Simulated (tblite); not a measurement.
**C2H2BrF (SMILES C=C(F)Br) at GFN1-xTB**

What is the electronic atomisation energy of C2H2BrF at GFN1-xTB? 

The results are computed with tblite 0.8.0.

23 further runs of the same task are left out: 23 set aside as unsound or not needed.

**1. The system as given**

C2H2BrF has 6 atoms, charge 0, and is taken as a singlet. SMILES: `C=C(F)Br`. The shape is that of a GFN2-xTB optimisation.

Bond lengths: C1–C2 1.316 Å, C2–F3 1.330 Å, C2–Br4 1.892 Å, C1–H5 1.076 Å, C1–H6 1.073 Å. Angles: C1–C2–F3 123.3°, C1–C2–Br4 125.1°, F3–C2–Br4 111.7°, C2–C1–H5 120.5°, C2–C1–H6 121.0°, H5–C1–H6 118.5°.

**2. Energy and forces at GFN1-xTB**

job.py

```python
import json
import numpy as np
from tblite.interface import Calculator

symbols = ["C", "C", "F", "Br", "H", "H"]
numbers = np.array([6, 6, 9, 35, 1, 1])
positions = np.array([  # bohr
    [1.138881, 0.315206, 0.884675],
    [-0.896618, -0.053366, -0.496715],
    [-3.027171, 1.244366, -0.186573],
    [-1.182666, -2.450143, -3.134300],
    [1.146724, 1.718385, 2.356129],
    [2.820851, -0.774448, 0.576801],
])

calc = Calculator("GFN1-xTB", numbers, positions, charge=0, uhf=0)
calc.set("verbosity", 0)
calc.set("accuracy", 0.1)
calc.add("spin-polarization", 1.0)
res = calc.singlepoint()

print(f"total energy: {res.get('energy') * 27.211386:.8f} eV")
eps = np.atleast_2d(res.get("orbital-energies")) * 27.211386
occ = np.atleast_2d(res.get("orbital-occupations"))
filled = occ.sum(axis=0) if eps.shape[0] == 1 else occ[0]
homo = np.nonzero(filled > 0.5)[0].max()
print("  MO   occupation   energy/eV")
for i in range(max(0, homo - 4), min(eps.shape[1], homo + 5)):
    print(f"{i + 1:4d} {filled[i]:10.4f} {eps[0, i]:12.4f}")
mu = res.get("dipole") * 2.541746
print(f"dipole: {np.linalg.norm(mu):.4f} D, components " + " ".join(f"{c:.4f}" for c in mu))
q = res.get("charges")
g = res.get("gradient")
print("atom     charge      dE/dx        dE/dy        dE/dz   (Eh/bohr)")
for i, s in enumerate(symbols):
    print(f"{s:<2}{i + 1:<3} {q[i]:9.4f} {g[i, 0]:12.7f} {g[i, 1]:12.7f} {g[i, 2]:12.7f}")
print(f"gradient norm {np.linalg.norm(g):.6f} Eh/bohr")
out = {k: np.asarray(res.get(k)).tolist() for k in ("energy", "gradient", "charges", "dipole", "orbital-energies", "orbital-occupations")}
out.update(symbols=symbols, positions=(positions * 0.529177210903).tolist())
json.dump(out, open("results.json", "w"))
```

The run is started by

```bash
$ python job.py
```

Log:

```text
total energy: -388.97287989 eV
  MO   occupation   energy/eV
   8     1.0000     -14.6169
   9     1.0000     -13.7228
  10     1.0000     -13.2483
  11     1.0000     -12.5375
  12     1.0000     -11.9623
  13     0.0000      -7.2464
  14     0.0000      -6.8951
  15     0.0000      -3.5381
  16     0.0000      -3.1956
dipole: 1.5534 D, components 1.3854 0.0201 0.7024
atom     charge      dE/dx        dE/dy        dE/dz   (Eh/bohr)
C 1     -0.1462    0.0054299   -0.0020369    0.0003454
C 2      0.3110    0.0061690   -0.0010176    0.0019013
F 3     -0.2349   -0.0087431    0.0028193   -0.0012948
Br4     -0.0554    0.0003813    0.0010739    0.0013409
H 5      0.0685   -0.0010002   -0.0018875   -0.0023737
H 6      0.0570   -0.0022369    0.0010488    0.0000809
gradient norm 0.013488 Eh/bohr
```

Run time: 0.29 s. Hardware: 1 thread of Intel Xeon at 2.70GHz, shared host.

**3. The Br atom: a single-point energy at GFN1-xTB**

job.py

```python
"""GFN1-xTB single point"""
import json
import numpy as np
from tblite.interface import Calculator

symbols = ["Br"]
numbers = np.array([35])
positions = np.array([  # bohr
    [0.000000, 0.000000, 0.000000],
])

xtb = Calculator("GFN1-xTB", numbers, positions, charge=0, uhf=1)
xtb.set("verbosity", 0)
xtb.set("accuracy", 0.1)
xtb.add("spin-polarization", 1.0)
res = xtb.singlepoint()

print(f"Energy: {res.get('energy') * 2625.4996:.8f} kJ/mol")
eps = np.atleast_2d(res.get("orbital-energies")) * 27.211386
occ = np.atleast_2d(res.get("orbital-occupations"))
filled = occ.sum(axis=0) if eps.shape[0] == 1 else occ[0]
homo = np.nonzero(filled > 0.5)[0].max()
print("  MO   occupation   energy/eV")
for i in range(max(0, homo - 4), min(eps.shape[1], homo + 5)):
    print(f"{i + 1:4d} {filled[i]:10.4f} {eps[0, i]:12.4f}")
mu = res.get("dipole") * 2.541746
print(f"Dipole moment: {np.linalg.norm(mu):.4f} D, components " + " ".join(f"{c:.4f}" for c in mu))
q = res.get("charges")
print("Charges:", " ".join(f"{s}{i + 1}={c:+.4f}" for i, (s, c) in enumerate(zip(symbols, q))))
out = {k: np.asarray(res.get(k)).tolist() for k in ("energy", "gradient", "charges", "dipole", "orbital-energies", "orbital-occupations")}
out.update(symbols=symbols, positions=(positions * 0.529177210903).tolist())
json.dump(out, open("results.json", "w"))
```

Run the same way, it converges to -3.82488 Eh (log not shown).

**4. The C atom: a single-point energy at GFN1-xTB**

input.xyz

```xyz
1

C      0.000000     0.000000     0.000000
```

script.py

```python
import json
import numpy as np
from ase.io import read
from tblite.ase import TBLite
from ase.units import Hartree
from ase.units import Debye

system = read("input.xyz")
start = system.get_positions()

system.calc = TBLite(
    method="GFN1-xTB",
    charge=0,
    multiplicity=3,
    accuracy=0.1,
    spin_polarization=1.0,
    verbosity=0,
)
print(f"E: {system.get_potential_energy() / Hartree:.6f} Eh")
print(f"Dipole: {np.linalg.norm(system.get_dipole_moment()) / Debye:.4f} D")
print("Charges:", np.round(system.get_charges(), 4))
json.dump(dict(energy=system.get_potential_energy(), forces=system.get_forces().tolist(), dipole=system.get_dipole_moment().tolist(), charges=system.get_charges().tolist(),
               symbols=system.get_chemical_symbols(), start=start.tolist(), final=system.positions.tolist()), open("results.json", "w"))
```

Run the same way, it converges to -1.78467 Eh (log not shown).

**5. The F atom: the energy at GFN1-xTB**

xtb_job.py

```python
import json
import numpy as np
from tblite.interface import Calculator

symbols = ["F"]
numbers = np.array([9])
positions = np.array([  # bohr
    [0.000000, 0.000000, 0.000000],
])

calculator = Calculator("GFN1-xTB", numbers, positions, charge=0, uhf=1)
calculator.set("accuracy", 0.1)
calculator.add("spin-polarization", 1.0)
sp = calculator.singlepoint()

print(f"Energy: {sp.get('energy') * 27.211386:.8f} eV")
eps = np.atleast_2d(sp.get("orbital-energies")) * 27.211386
occ = np.atleast_2d(sp.get("orbital-occupations"))
filled = occ.sum(axis=0) if eps.shape[0] == 1 else occ[0]
homo = np.nonzero(filled > 0.5)[0].max()
print("  MO   occupation   energy/eV")
for i in range(max(0, homo - 4), min(eps.shape[1], homo + 5)):
    print(f"{i + 1:4d} {filled[i]:10.4f} {eps[0, i]:12.4f}")
mu = sp.get("dipole") * 2.541746
print(f"dipole: {np.linalg.norm(mu):.4f} D, components " + " ".join(f"{c:.4f}" for c in mu))
q = sp.get("charges")
print("Charges:", " ".join(f"{s}{i + 1}={c:+.4f}" for i, (s, c) in enumerate(zip(symbols, q))))
out = {k: np.asarray(sp.get(k)).tolist() for k in ("energy", "gradient", "charges", "dipole", "orbital-energies", "orbital-occupations")}
out.update(symbols=symbols, positions=(positions * 0.529177210903).tolist())
json.dump(out, open("results.json", "w"))
```

Run the same way, it converges to -5.01191 Eh (log not shown).

**6. The H atom: a single-point energy at GFN1-xTB**

job.py

```python
# GFN1-xTB single point with ASE
import json
import numpy as np
from ase import Atoms
from tblite.ase import TBLite
from ase.units import kJ, mol as mol_
from ase.units import Debye

molecule = Atoms(
    symbols=["H"],
    positions=[
        [0.000000, 0.000000, 0.000000],
    ],
)
start = molecule.get_positions()

molecule.calc = TBLite(
    method="GFN1-xTB",
    multiplicity=2,
    accuracy=0.1,
    spin_polarization=1.0,
)
print(f"Potential energy: {molecule.get_potential_energy() / (kJ / mol_):.6f} kJ/mol")
print(f"Dipole: {np.linalg.norm(molecule.get_dipole_moment()) / Debye:.4f} D")
for a, q in zip(molecule, molecule.get_charges()):
    print(f"{a.symbol}{a.index + 1} {q:+.4f}")
json.dump(dict(energy=molecule.get_potential_energy(), forces=molecule.get_forces().tolist(), dipole=molecule.get_dipole_moment().tolist(), charges=molecule.get_charges().tolist(),
               symbols=molecule.get_chemical_symbols(), start=start.tolist(), final=molecule.positions.tolist()), open("results.json", "w"))
```

Run the same way, it converges to -0.43724 Eh (log not shown).

**7. What came out**

At GFN1-xTB:

| quantity | value |
| --- | --- |
| molecule: total energy | -14.29449 Eh |
| molecule: dipole moment | 1.55 D |
| molecule: HOMO energy | -11.96 eV |
| molecule: LUMO energy | -7.25 eV |
| molecule: HOMO–LUMO gap | 4.72 eV |
| molecule: largest force on an atom | 0.477 eV/Å |
| Br atom: total energy | -3.82488 Eh |
| Br atom: dipole moment | 0.00 D |
| Br atom: HOMO energy (as the program lists it) | -13.19 eV |
| Br atom: LUMO energy (as the program lists it) | -3.67 eV |
| Br atom: largest force on an atom | 0.000 eV/Å |
| C atom: total energy | -1.78467 Eh |
| C atom: dipole moment | 0.00 D |
| C atom: largest force on an atom | 0.000 eV/Å |
| F atom: total energy | -5.01191 Eh |
| F atom: dipole moment | 0.00 D |
| F atom: HOMO energy (as the program lists it) | -18.09 eV |
| F atom: largest force on an atom | 0.000 eV/Å |
| H atom: total energy | -0.43724 Eh |
| H atom: dipole moment | 0.00 D |
| H atom: largest force on an atom | 0.000 eV/Å |
| electronic atomisation energy | 27.589 eV |

What this shows: Taking the molecule apart into free atoms costs 27.59 eV (2662 kJ/mol), before zero-point energy and without spin-orbit coupling. The largest force (molecule) is 0.48 eV/Å: the shape isn't a stationary point for this species at this level. Tight-binding and semi-empirical models aren't fitted to free atoms, so this value can be far from the true one. Mulliken charges (molecule) run from -0.23 on F3 to +0.31 on C2.
